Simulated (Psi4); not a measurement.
# AuF (SMILES [F][Au]) at CAM-B3LYP/def2-TZVPP (core potential)

Aim: the vertical singlet–triplet gap of AuF at CAM-B3LYP/def2-TZVPP (core potential), from 2 runs. 

The calculation is run with Psi4 1.11.

4 further runs of the same task are left out: 2 that didn't finish, 2 set aside as unsound or not needed. Runs told in other sessions of the task aren't counted.

## 1. The molecule

AuF has 2 atoms, charge 0, and is taken as a singlet. SMILES: `[F][Au]`. The coordinates come from a PBE0-D4/def2-TZVP relaxation.

Bond lengths: F1–Au2 1.939 Å.

## 2. Energy and gradient at CAM-B3LYP/def2-TZVPP (core potential)

The input, run.py:

```python
import numpy as np
from ase.calculators.psi4 import Psi4
from ase import Atoms

atoms = Atoms(['F', 'Au'], positions=[
    [0.839700, -0.327100, 0.415300],
    [-0.810300, 0.267000, -0.411300],
])
calc = Psi4(atoms=atoms, method='cam-b3lyp', basis='def2-TZVPP', memory='1600MB', num_threads=1, charge=0, multiplicity=1, label='auf', reference='rks')
calc.psi4.set_options({'puream': True, 'e_convergence': 1e-09, 'd_convergence': 1e-08, 'scf_type': 'pk', 'dft_radial_points': 99, 'dft_spherical_points': 590})
atoms.calc = calc

forces = atoms.get_forces()
print(f'energy: {atoms.get_potential_energy():.6f} eV')
print('forces / eV A^-1')
print(np.round(forces, 5))
```

Run with:

```console
$ python run.py
```

auf.dat:

```text
gradient() will perform analytic gradient computation.

   => Loading Basis Set <=

    Name: DEF2-TZVPP
    Role: ORBITAL
    Keyword: BASIS

    !!!  WARNING: ECP capability is in beta. Please check occupations closely.  !!!

         ---------------------------------------------------------
                                   SCF
                              RKS Reference
                        1 Threads,   1525 MiB Core
         ---------------------------------------------------------

  ==> Geometry <==

    Molecular point group: c1
    Full point group: C_inf_v

    Geometry (in Angstrom), charge = 0, multiplicity = 1:

       Center              X                  Y                   Z               Mass
    ------------   -----------------  -----------------  -----------------  -----------------
         F            1.504849770613    -0.541837120437     0.753884133569    18.998403162730
         AU          -0.145150229387     0.052262879563    -0.072715866431   196.966568790000

  Running in c1 symmetry.

  Rotational constants: A = ************  B =      0.25884  C =      0.25884 [cm^-1]
  Rotational constants: A = ************  B =   7759.80216  C =   7759.80216 [MHz]
  Nuclear repulsion =   46.674225362259442

  Charge       = 0
  Multiplicity = 1
  Electrons    = 28
  Nalpha       = 14
  Nbeta        = 14

  ==> Algorithm <==

  SCF Algorithm Type is PK.
  DIIS enabled.
  MOM disabled.
  Fractional occupation disabled.
  Guess Type is SAD.
  Energy threshold   = 1.00e-09
  Density threshold  = 1.00e-08
  Integral threshold = 1.00e-12

  ==> Primary Basis <==

  Basis Set: DEF2-TZVPP
    Blend: DEF2-TZVPP
    Number of shells: 27
    Number of basis functions: 87
    Number of Cartesian functions: 107
    Spherical Harmonics?: true
    Max angular momentum: 4

  Core potential: DEF2-TZVPP
    Number of shells: 4
    Number of ECP primitives: 14
    Number of ECP core electrons: 60
    Max angular momentum: 3

  ==> DFT Potential <==

   => LibXC <=

    Version 7.1.2

   => Composite Functional: CAM-B3LYP <=

    CAM-B3LYP Hyb-GGA Exchange-Correlation Functional

    Deriv               =              1
    GGA                 =           TRUE
    Meta                =          FALSE

    Exchange Hybrid     =           TRUE
    MP2 Hybrid          =          FALSE

   => Exchange Functionals <=

    0.3500         Becke 88 [omega = 0.3300]
    0.4600   Short-range recipe for B88 functional - erf [omega = 0.3300]

   => Exact (HF) Exchange <=

    0.4600            HF,LR [omega = 0.3300]
    0.1900               HF

   => Correlation Functionals <=

    0.1900   Vosko, Wilk & Nusair (VWN5)
    0.8100   Lee, Yang & Parr

   => LibXC Density Thresholds  <==

    XC_HYB_GGA_XC_CAM_B3LYP:  1.00E-14

   => Molecular Quadrature <=

    Radial Scheme          =       TREUTLER
    Pruning Scheme         =           NONE
    Nuclear Scheme         =       TREUTLER

    Blocking Scheme        =         OCTREE
    BS radius alpha        =              1
    Pruning alpha          =              1
    Radial Points          =             99
    Spherical Points       =            590
    Total Points           =         111907
    Total Blocks           =            907
    Max Points             =            256
    Max Functions          =             86
    Weights Tolerance      =       1.00E-15

  ==> Integral Setup <==

  Using in-core PK algorithm.
   Calculation information:
      Number of atoms:                   2
      Number of AO shells:              27
      Number of primitives:             44
      Number of atomic orbitals:       107
      Number of basis functions:        87

      Integral cutoff                 1.00e-12
      Number of threads:                 1

  Performing in-core PK
  Using 21986118 doubles for integral storage.
  We computed 69480 shell quartets total.
  Whereas there are 71631 unique shell quartets.

  Computing range-separated integrals for PK
  We computed 69480 wK shell quartets total.
  Whereas there are 71631 wK unique shell quartets.

  ==> DiskJK: Disk-Based J/K Matrices <==

    J tasked:                  Yes
    K tasked:                  Yes
    wK tasked:                 Yes
    Omega:               3.300E-01
    Memory [MiB]:              905
    Schwarz Cutoff:          1E-12

  Cached 100.0% of DFT collocation blocks in 0.233 [GiB].

  Minimum eigenvalue in the overlap matrix is 1.3099985956E-02.
  Reciprocal condition number of the overlap matrix is 3.4768899677E-03.
    Using symmetric orthogonalization.

  ==> Pre-Iterations <==

  SCF Guess: Superposition of Atomic Densities via on-the-fly atomic UHF (no occupation information).

   -------------------------
    Irrep   Nso     Nmo
   -------------------------
     A         87      87
   -------------------------
    Total      87      87
   -------------------------

  ==> Iterations <==

                        Total Energy        Delta E     RMS |[F,P]|

   @RKS iter SAD:  -234.92300392540585   -2.34923e+02   0.00000e+00
   @RKS iter   1:  -235.35157204789232   -4.28568e-01   7.17858e-03 DIIS/ADIIS
   @RKS iter   2:  -234.39746727255272    9.54105e-01   2.03605e-02 DIIS/ADIIS
   @RKS iter   3:  -235.50617297276699   -1.10871e+00   1.81138e-03 DIIS/ADIIS
   @RKS iter   4:  -235.51207622002403   -5.90325e-03   8.30466e-04 DIIS/ADIIS
   @RKS iter   5:  -235.51418861340676   -2.11239e-03   3.72520e-04 DIIS/ADIIS
   @RKS iter   6:  -235.51482686389122   -6.38250e-04   1.29413e-04 DIIS/ADIIS
   @RKS iter   7:  -235.51500015160087   -1.73288e-04   5.32344e-05 DIIS
   @RKS iter   8:  -235.51503491688231   -3.47653e-05   9.10016e-06 DIIS
   @RKS iter   9:  -235.51503715968255   -2.24280e-06   3.39140e-06 DIIS
   @RKS iter  10:  -235.51503725742612   -9.77436e-08   6.02995e-07 DIIS
   @RKS iter  11:  -235.51503725942516   -1.99904e-09   5.31456e-08 DIIS
   @RKS iter  12:  -235.51503725945167   -2.65175e-11   1.28198e-08 DIIS
   @RKS iter  13:  -235.51503725945409   -2.41585e-12   7.83808e-09 DIIS
  Energy and wave function converged.

  ==> Post-Iterations <==

   Electrons on quadrature grid:
      Ntotal   =   28.0000009371 ; deviation = 9.371e-07

    Orbital Energies [Eh]
    ---------------------

    Doubly Occupied:

       1A    -24.686946     2A     -4.265179     3A     -2.452359
       4A     -2.436276     5A     -2.436276     6A     -1.166456
       7A     -0.505935     8A     -0.465947     9A     -0.465947
      10A     -0.402567    11A     -0.402567    12A     -0.372526
      13A     -0.372526    14A     -0.358583

    Virtual:

      15A     -0.111263    16A      0.022169    17A      0.022169
      18A      0.072977    19A      0.173299    20A      0.319034
      21A      0.330068    22A      0.330068    23A      0.348874
      24A      0.348874    25A      0.585344    26A      0.586482
      27A      0.586482    28A      0.707298    29A      0.748986
      30A      0.748986    31A      1.069450    32A      1.143342
      33A      1.143342    34A      1.154944    35A      1.154944
      36A      1.160535    37A      1.160535    38A      1.259974
      39A      1.486638    40A      1.486638    41A      1.518171
      42A      1.518171    43A      1.585333    44A      2.102508
      45A      2.102509    46A      2.103729    47A      2.285806
      48A      2.285806    49A      2.670255    50A      3.324622
      51A      3.324622    52A      3.382257    53A      3.614587
      54A      3.614587    55A      3.618042    56A      3.618042
      57A      3.716632    58A      3.716632    59A      3.720441
      60A      3.843192    61A      4.146641    62A      4.146641
      63A      4.154522    64A      4.154522    65A      4.164821
      66A      4.164821    67A      4.185615    68A      4.185615
      69A      4.683541    70A      7.002325    71A      7.002329
      72A      7.016168    73A      7.016168    74A      7.046128
      75A      7.046128    76A      7.095557    77A      8.391983
      78A      8.392020    79A      8.520196    80A      8.520196
      81A      8.834258    82A     23.643452    83A     23.643452
      84A     27.798287    85A     43.743202    86A     56.635971
      87A    202.215943

    Final Occupation by Irrep:
              A
    DOCC [    14 ]
    NA   [    14 ]
    NB   [    14 ]

  @RKS Final Energy:  -235.51503725945409

   => Energetics <=

    Nuclear Repulsion Energy =             46.6742253622594419
    One-Electron Energy =                -471.4928541802930795
    Two-Electron Energy =                 206.1516841343814690
    DFT Exchange-Correlation Energy =     -16.8480925758019247
    Empirical Dispersion Energy =           0.0000000000000000
    VV10 Nonlocal Energy =                  0.0000000000000000
    Total Energy =                       -235.5150372594540897

Computation Completed

Properties will be evaluated at   0.000000,   0.000000,   0.000000 [a0]

Properties computed using the SCF density matrix

 Multipole Moments:

 ------------------------------------------------------------------------------------
     Multipole            Electronic (a.u.)      Nuclear  (a.u.)        Total (a.u.)
 ------------------------------------------------------------------------------------

 L = 1.  Multiply by 2.5417464519 to convert [e a0] to [Debye]
 Dipole X            :        -21.8901143           20.3821959           -1.5079184
 Dipole Y            :          7.8817673           -7.3388258            0.5429415
 Dipole Z            :        -10.9662836           10.2108625           -0.7554211
 Magnitude           :                                                    1.7717969

 ------------------------------------------------------------------------------------

	total time  =          7 seconds =       0.12 minutes

         ------------------------------------------------------------
                                   SCF GRAD
         ------------------------------------------------------------

  ==> Geometry <==

    Molecular point group: c1
    Full point group: C_inf_v

    Geometry (in Angstrom), charge = 0, multiplicity = 1:

       Center              X                  Y                   Z               Mass
    ------------   -----------------  -----------------  -----------------  -----------------
         F            1.504849770613    -0.541837120437     0.753884133569    18.998403162730
         AU          -0.145150229387     0.052262879563    -0.072715866431   196.966568790000

  Nuclear repulsion =   46.674225362259442

  ==> Basis Set <==

  Basis Set: DEF2-TZVPP
    Blend: DEF2-TZVPP
    Number of shells: 27
    Number of basis functions: 87
    Number of Cartesian functions: 107
    Spherical Harmonics?: true
    Max angular momentum: 4

  Core potential: DEF2-TZVPP
    Number of shells: 4
    Number of ECP primitives: 14
    Number of ECP core electrons: 60
    Max angular momentum: 3

  ==> DirectJKGrad: Integral-Direct SCF Gradients <==

    Gradient:                    1
    J tasked:                  Yes
    K tasked:                  Yes
    wK tasked:                 Yes
    Omega:               3.300E-01
    Integrals threads:           1
    Schwarz Cutoff:          1E-12

  ==> DFT Potential <==

   => LibXC <=

    Version 7.1.2

   => Composite Functional: CAM-B3LYP <=

    CAM-B3LYP Hyb-GGA Exchange-Correlation Functional

    Deriv               =              1
    GGA                 =           TRUE
    Meta                =          FALSE

    Exchange Hybrid     =           TRUE
    MP2 Hybrid          =          FALSE

   => Exchange Functionals <=

    0.3500         Becke 88 [omega = 0.3300]
    0.4600   Short-range recipe for B88 functional - erf [omega = 0.3300]

   => Exact (HF) Exchange <=

    0.4600            HF,LR [omega = 0.3300]
    0.1900               HF

   => Correlation Functionals <=

    0.1900   Vosko, Wilk & Nusair (VWN5)
    0.8100   Lee, Yang & Parr

   => LibXC Density Thresholds  <==

    XC_HYB_GGA_XC_CAM_B3LYP:  1.00E-14

   => Molecular Quadrature <=

    Radial Scheme          =       TREUTLER
    Pruning Scheme         =           NONE
    Nuclear Scheme         =       TREUTLER

    Blocking Scheme        =         OCTREE
    BS radius alpha        =              1
    Pruning alpha          =              1
    Radial Points          =             99
    Spherical Points       =            590
    Total Points           =         111907
    Total Blocks           =            907
    Max Points             =            256
    Max Functions          =             86
    Weights Tolerance      =       1.00E-15

  -Total Gradient:
     Atom            X                  Y                   Z
    ------   -----------------  -----------------  -----------------
       1       -0.000056164935     0.000020213776    -0.000028129083
       2        0.000051590711    -0.000018566778     0.000025837536

	total time  =          8 seconds =       0.13 minutes
```

Standard output:

```text
energy: -6408.690593 eV
forces / eV A^-1
[[ 0.00289 -0.00104  0.00145]
 [-0.00265  0.00095 -0.00133]]
```

Run time: 17 s. Hardware: 1 thread of AMD EPYC 7R32 (Zen 2), shared host; peak memory 0.67 GiB.

(Continued in part 2 of 2.)
